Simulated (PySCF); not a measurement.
# TbCl2+: ligand-field states, part 2 of 2

PySCF 2.14.0. Atoms count from 0. The steps go on from the part before.

## Step 6: Ligand-field states: state-averaged CASSCF (bond angle at 135°)

Job settings and geometry (Å):

```
{"job": {"kind": "lf", "basis": {"metal": "x2c-TZVPall", "ligand": "x2c-SVPall"}, "nevpt": false, "roots": {"7": 7, "5": 140, "3": 113, "1": 123}, "reuse": true}, "charge": 1, "metal": "Tb", "open_shell": "f8"}
Tb     0.000000     0.000000     0.000000
Cl     0.915761     0.000000     2.210844
Cl     0.915761     0.000000    -2.210844
```

With the program's defaults for keys left out, this is: state-averaged CASSCF of the metal f shell, state-interaction spin-orbit coupling.

Standard output:

```text
basis functions 140, electrons 98, active (8e, 7o)
start from the orbitals of the previous structure
stage 1: DIIS on the effective Fock matrix, level shift 0.30
cycle   1  E = -12625.0237590410  dE = -1.263e+04  max|g| = 2.002e+01
cycle   2  E = -12626.0132817197  dE = -9.895e-01  max|g| = 3.589e-01
cycle   3  E = -12625.4041466027  dE =  6.091e-01  max|g| = 9.146e-01
cycle   4  E = -12624.9360643463  dE =  4.681e-01  max|g| = 1.145e+00
cycle   5  E = -12618.8835014670  dE =  6.053e+00  max|g| = 2.721e+00
cycle   6  E = -12618.2215498039  dE =  6.620e-01  max|g| = 2.850e+00
cycle   7  E = -12619.3019874915  dE = -1.080e+00  max|g| = 2.710e+00
cycle   8  E = -12620.5493240367  dE = -1.247e+00  max|g| = 2.463e+00
cycle   9  E = -12621.1551874556  dE = -6.059e-01  max|g| = 2.387e+00
cycle  10  E = -12621.6679509810  dE = -5.128e-01  max|g| = 2.271e+00
cycle  11  E = -12622.0677218404  dE = -3.998e-01  max|g| = 2.086e+00
cycle  12  E = -12622.5105163382  dE = -4.428e-01  max|g| = 1.866e+00
cycle  13  E = -12623.5017355222  dE = -9.912e-01  max|g| = 1.570e+00
cycle  14  E = -12624.2349188852  dE = -7.332e-01  max|g| = 1.364e+00
cycle  15  E = -12625.1989039827  dE = -9.640e-01  max|g| = 3.783e-01
stage 2: quasi-Newton rotations from the point of smallest gradient
cycle  17  E = -12626.1423407720  dE = -1.291e-01  max|g| = 6.533e-02
cycle  18  E = -12626.1467597741  dE = -4.419e-03  max|g| = 9.128e-02
cycle  19  E = -12626.1502467776  dE = -3.487e-03  max|g| = 1.200e-02
cycle  20  E = -12626.1503685944  dE = -1.218e-04  max|g| = 2.507e-03
cycle  21  E = -12626.1503812195  dE = -1.263e-05  max|g| = 8.262e-04
cycle  22  E = -12626.1503824850  dE = -1.266e-06  max|g| = 2.032e-04
cycle  23  E = -12626.1503826252  dE = -1.402e-07  max|g| = 6.584e-05
cycle  24  E = -12626.1503826385  dE = -1.335e-08  max|g| = 1.825e-05
cycle  25  E = -12626.1503826392  dE = -6.748e-10  max|g| = 6.158e-06
converged average energy = -12626.1503826392

 mult deg   label        CASSCF/cm-1   NEVPT2/cm-1
   7   2   7F                  0.0
   7   1   7B2               914.5
   7   1   7A1               918.4
   7   1   7B1              1563.9
   7   1   7A2              1860.9
   7   1   7B2              2137.1
   5   1   5A1             25740.4
   5   1   5B2             25744.4
   5   1   5A2             26247.1
   5   1   5B1             26318.2
   5   1   5A1             26460.4
   5   2   5L              29513.3
   5   1   5B1             29635.4
   5   1   5A2             29635.4
   5   2   5L              29653.4
   5   1   5B2             29710.1
   5   2   5L              29713.8
   5   1   5B2             29725.0
   5   1   5A1             29737.1
   5   1   5B1             29744.0
   5   1   5A2             29744.4
   5   1   5B1             29815.8
   5   2   5L              29815.9
   5   1   5A1             29816.2
   5   2   5G              30567.8
   5   1   5B1             30825.5
   5   1   5A2             30825.6
   5   1   5A1             31130.6
   5   1   5B2             31139.9
   5   1   5A2             31318.8
   5   1   5B1             31415.3
   5   1   5A1             31464.0
   5   1   5B1             35558.2
   5   1   5A2             35558.4
   5   1   5B2             35560.6
   5   1   5A1             35560.9
   5   1   5B2             35659.3
   5   1   5A1             35668.6
   5   1   5B1             35706.0
   5   1   5A2             35706.2
   5   1   5B1             35711.7
   5   1   5A2             35802.7
   5   1   5B2             35807.7
   5   1   5B1             40214.4
   5   1   5A2             40215.2
   5   1   5A1             40335.9
   5   1   5B1             40345.5
   5   1   5A2             40441.7
   5   1   5B2             40491.8
   5   1   5A1             40504.5
   5   1   5B1             40629.1
   5   1   5A2             40629.6
   5   1   5B2             40728.5
   5   1   5A1             40728.6
   5   1   5B2             40852.5
   5   1   5A1             40861.7
   5   1   5B1             40864.7
   5   1   5A2             40864.7
   5   1   5B2             41110.9
   5   1   5A1             41110.9

spin-orbit levels / cm-1
      0.00  x2  7F 0.97 5G 0.03
    356.79  x2  7F 0.68 7A1 0.14 7B2 0.14
    715.53  x1  7F 0.45 7B2 0.22 7A1 0.22
    715.54  x1  7F 0.45 7B2 0.22 7A1 0.22
   1065.57  x1  7B2 0.26 7F 0.26 7A1 0.20
   1066.71  x1  7F 0.26 7A1 0.25 7B2 0.22
   1368.24  x1  7B2 0.37 7B1 0.29 7F 0.11
   1398.97  x1  7A1 0.38 7B1 0.20 7A2 0.16
   1565.42  x1  7B1 0.40 7B2 0.22 7A1 0.15
   1760.92  x1  7A2 0.41 7B2 0.29 7B2 0.11
   1797.56  x1  7B2 0.34 7A2 0.34 7B1 0.13
   2578.36  x2  7B2 0.34 7A1 0.34 7F 0.29
   2776.25  x1  7F 0.47 7B1 0.18 7A2 0.12
   2776.29  x1  7F 0.47 7B1 0.18 7A2 0.12
   2969.16  x1  7F 0.52 7B1 0.22 7B2 0.11
   2971.07  x1  7F 0.52 7B1 0.22 7B2 0.12
   3122.66  x1  7F 0.39 7B1 0.18 7B2 0.18
   3155.28  x1  7F 0.44 7B2 0.24 7A2 0.12
   3222.55  x1  7F 0.25 7A1 0.18 7A2 0.17
   3310.19  x1  7F 0.23 7B2 0.19 7A2 0.17
   3315.73  x1  7A2 0.27 7B2 0.20 7A1 0.20
   4248.51  x1  7F 0.40 7B1 0.27 7A1 0.11
   4252.05  x1  7F 0.38 7A1 0.21 7B2 0.20
   4320.13  x1  7F 0.35 7A2 0.23 7B2 0.13
   4360.75  x1  7B1 0.31 7F 0.27 7A1 0.17
   4383.53  x1  7B1 0.30 7F 0.27 7B2 0.20
   4463.37  x1  7B2 0.35 7A1 0.20 7F 0.18
   4468.51  x1  7B2 0.34 7B2 0.19 7F 0.19
   4472.35  x1  7A2 0.35 7B1 0.18 7A1 0.17
   4475.09  x1  7A2 0.37 7A1 0.16 7B2 0.15
```

Run time: 27 s. Hardware: 1 thread of Intel Xeon Platinum 8259CL at 2.50GHz, shared host; peak memory 0.68 GiB.

From this job:

```
             quantity      value
spin-orbit constant ζ  1730 cm⁻¹
```

Powder susceptibility:

```
T (K)  χT (cm³ K/mol)  μ(eff)
    2          10.081    8.98
   20          10.210    9.04
  100          10.763    9.28
  300          11.400    9.55
```

## Step 7: Ligand-field states: state-averaged CASSCF (bond angle at 120°)

The job, as its differences from that of step 6:

```diff
@@ -2,3 +2,3 @@
 Tb     0.000000     0.000000     0.000000
-Cl     0.915761     0.000000     2.210844
-Cl     0.915761     0.000000    -2.210844
+Cl     1.196500     0.000000     2.072399
+Cl     1.196500     0.000000    -2.072399
```

Level: state-averaged CASSCF of the metal f shell, state-interaction spin-orbit coupling.

Standard output:

```text
basis functions 140, electrons 98, active (8e, 7o)
start from the orbitals of the previous structure
stage 1: DIIS on the effective Fock matrix, level shift 0.30
cycle   1  E = -12625.0551000510  dE = -1.263e+04  max|g| = 1.353e+01
cycle   2  E = -12626.0243974404  dE = -9.693e-01  max|g| = 3.811e-01
cycle   3  E = -12625.3757006376  dE =  6.487e-01  max|g| = 8.989e-01
cycle   4  E = -12625.5753376910  dE = -1.996e-01  max|g| = 7.691e-01
cycle   5  E = -12623.6652341202  dE =  1.910e+00  max|g| = 1.667e+00
cycle   6  E = -12619.9650651286  dE =  3.700e+00  max|g| = 2.460e+00
cycle   7  E = -12618.8536203837  dE =  1.111e+00  max|g| = 2.712e+00
cycle   8  E = -12618.3152983964  dE =  5.383e-01  max|g| = 2.866e+00
cycle   9  E = -12618.2546347056  dE =  6.066e-02  max|g| = 2.893e+00
cycle  10  E = -12618.8840719757  dE = -6.294e-01  max|g| = 2.723e+00
cycle  11  E = -12619.8025596668  dE = -9.185e-01  max|g| = 2.529e+00
cycle  12  E = -12621.4228550118  dE = -1.620e+00  max|g| = 2.155e+00
cycle  13  E = -12622.7561759171  dE = -1.333e+00  max|g| = 1.968e+00
cycle  14  E = -12621.1472435448  dE =  1.609e+00  max|g| = 2.310e+00
cycle  15  E = -12623.6369760324  dE = -2.490e+00  max|g| = 1.288e+00
stage 2: quasi-Newton rotations from the point of smallest gradient
cycle  17  E = -12626.1456781879  dE = -1.213e-01  max|g| = 5.140e-02
cycle  18  E = -12626.1503078414  dE = -4.630e-03  max|g| = 7.056e-02
cycle  19  E = -12626.1522882456  dE = -1.980e-03  max|g| = 1.417e-02
cycle  20  E = -12626.1524383011  dE = -1.501e-04  max|g| = 2.010e-03
cycle  21  E = -12626.1524469870  dE = -8.686e-06  max|g| = 6.210e-04
cycle  22  E = -12626.1524480919  dE = -1.105e-06  max|g| = 1.811e-04
cycle  23  E = -12626.1524482034  dE = -1.115e-07  max|g| = 7.033e-05
cycle  24  E = -12626.1524482140  dE = -1.063e-08  max|g| = 1.664e-05
cycle  25  E = -12626.1524482144  dE = -4.220e-10  max|g| = 5.386e-06
converged average energy = -12626.1524482144

 mult deg   label        CASSCF/cm-1   NEVPT2/cm-1
   7   2   7F                  0.0
   7   1   7B2               757.6
   7   1   7A1               780.3
   7   1   7B1              1152.5
   7   1   7A2              1596.6
   7   1   7B2              1664.8
   5   1   5A1             25610.3
   5   1   5B2             25622.1
   5   1   5A2             25987.1
   5   1   5B1             26103.2
   5   1   5A1             26203.3
   5   1   5B2             29388.7
   5   1   5A1             29388.7
   5   1   5B1             29429.4
   5   1   5A2             29429.5
   5   2   5L              29479.7
   5   1   5B1             29488.5
   5   1   5A1             29488.9
   5   1   5A2             29526.0
   5   1   5B1             29532.1
   5   1   5B2             29549.5
   5   1   5A2             29579.0
   5   1   5A1             29581.4
   5   1   5B2             29600.2
   5   1   5B1             29604.0
   5   2   5L              29604.4
   5   2   5G              30456.4
   5   2   5G              30700.0
   5   1   5A1             30893.7
   5   1   5B2             30926.9
   5   1   5A2             31018.1
   5   1   5B1             31171.5
   5   1   5A1             31186.0
   5   1   5B2             35406.5
   5   1   5A1             35410.0
   5   1   5B1             35422.2
   5   1   5A2             35423.9
   5   1   5B1             35470.6
   5   1   5B2             35482.0
   5   2   5H              35514.1
   5   1   5A1             35514.7
   5   1   5B2             35597.3
   5   1   5A2             35598.1
   5   1   5B1             40138.9
   5   1   5A2             40143.7
   5   1   5A1             40189.5
   5   1   5B1             40194.3
   5   2   5I              40321.9
   5   1   5A1             40359.8
   5   1   5B1             40411.6
   5   1   5A2             40417.1
   5   1   5B2             40509.7
   5   1   5A1             40510.4
   5   1   5B2             40626.2
   5   1   5B1             40653.1
   5   1   5A2             40653.3
   5   1   5A1             40653.5
   5   1   5B2             40824.6
   5   1   5A1             40824.6
   5   1   5B1             40872.8

spin-orbit levels / cm-1
      0.00  x2  7F 0.97 5G 0.03
    314.89  x2  7F 0.66 7A1 0.15 7B2 0.15
    615.56  x1  7F 0.40 7B2 0.24 7A1 0.22
    615.86  x1  7F 0.40 7B2 0.23 7A1 0.23
    880.17  x1  7B2 0.31 7B1 0.20 7F 0.20
    891.09  x1  7A1 0.26 7F 0.21 7B2 0.20
   1059.37  x1  7B1 0.38 7B2 0.33 7B2 0.12
   1153.13  x1  7A1 0.34 7B1 0.23 7A2 0.16
   1206.41  x1  7B1 0.37 7B2 0.21 7A1 0.19
   1501.84  x1  7A2 0.43 7B2 0.37 7B2 0.06
   1505.81  x1  7A2 0.40 7B2 0.39 7B2 0.06
   2482.12  x2  7B2 0.33 7A1 0.32 7F 0.31
   2627.71  x1  7F 0.48 7B1 0.24 7A2 0.11
   2628.13  x1  7F 0.48 7B1 0.24 7A2 0.11
   2772.99  x1  7F 0.48 7B1 0.24 7B2 0.13
   2780.28  x1  7F 0.49 7B1 0.24 7B2 0.14
   2890.88  x1  7F 0.34 7A1 0.21 7B1 0.15
   2948.23  x1  7F 0.39 7B2 0.26 7B2 0.14
   2996.88  x1  7F 0.23 7B2 0.22 7A2 0.21
   3135.11  x1  7B2 0.23 7A2 0.22 7F 0.18
   3143.93  x1  7A2 0.29 7A1 0.17 7B2 0.14
   4063.44  x1  7F 0.39 7B1 0.23 7A1 0.15
   4067.31  x1  7F 0.35 7A1 0.23 7B2 0.15
   4128.36  x1  7B1 0.38 7F 0.28 7A1 0.14
   4138.53  x1  7F 0.27 7B2 0.26 7A1 0.14
   4181.59  x1  7B1 0.34 7B2 0.31 7F 0.17
   4215.31  x1  7B2 0.36 7F 0.25 7B2 0.16
   4237.30  x1  7A2 0.34 7B2 0.18 7F 0.16
   4252.99  x1  7F 0.28 7B2 0.28 7A2 0.18
   4261.50  x1  7A2 0.33 7F 0.23 7A1 0.19
```

Run time: 27 s. Hardware: 1 thread of Intel Xeon Platinum 8259CL at 2.50GHz, shared host; peak memory 0.68 GiB.

In short:

```
             quantity      value
spin-orbit constant ζ  1730 cm⁻¹
```

Powder susceptibility:

```
T (K)  χT (cm³ K/mol)  μ(eff)
    2          10.079    8.98
   20          10.225    9.04
  100          10.833    9.31
  300          11.456    9.57
```

## Step 8: The runs side by side

From the CASSCF states (cm⁻¹; the spread is that of the fitted one-electron ligand-field levels):

```
step            setting  ground state   next state  orbital spread     ζ  μ(eff), 300 K
   3  bond angle at 170            7F  7B2 at 1128            3054  1731           9.52
   4  bond angle at 160            7F  7B2 at 1091            2868  1731           9.52
   5  bond angle at 150            7F  7B2 at 1033            2593  1730           9.53
   6  bond angle at 135            7F   7B2 at 914            2098  1730           9.55
   7  bond angle at 120            7F   7B2 at 758            1615  1730           9.57
```

## Step 9: What came out

This closing draws on all 2 parts.

```
                                                                  quantity                               value
spin-orbit constant ζ (step 3, state-averaged CASSCF (bond angle at 170°))                           1731 cm⁻¹
         ground multiplicity, μ(eff) at 300 K (step 3, 2 donors at 2.39 Å)                          7, 9.52 μB
         ground multiplicity, μ(eff) at 300 K (step 4, 2 donors at 2.39 Å)                          7, 9.52 μB
         ground multiplicity, μ(eff) at 300 K (step 5, 2 donors at 2.39 Å)                          7, 9.53 μB
         ground multiplicity, μ(eff) at 300 K (step 6, 2 donors at 2.39 Å)                          7, 9.55 μB
         ground multiplicity, μ(eff) at 300 K (step 7, 2 donors at 2.39 Å)                          7, 9.57 μB
                                                                      runs  1 failed, 0 ended on unsound input
```

**Reading.** In step 3, χT goes from 10.08 at 2 K to 11.33 cm³ K/mol at 300 K, as higher levels fill or mix in. The spread of the ligand-field levels runs from 1615 cm⁻¹ (bond angle at 120) to 3054 cm⁻¹ (bond angle at 170); μ(eff) at 300 K: 9.52 to 9.57 μB.
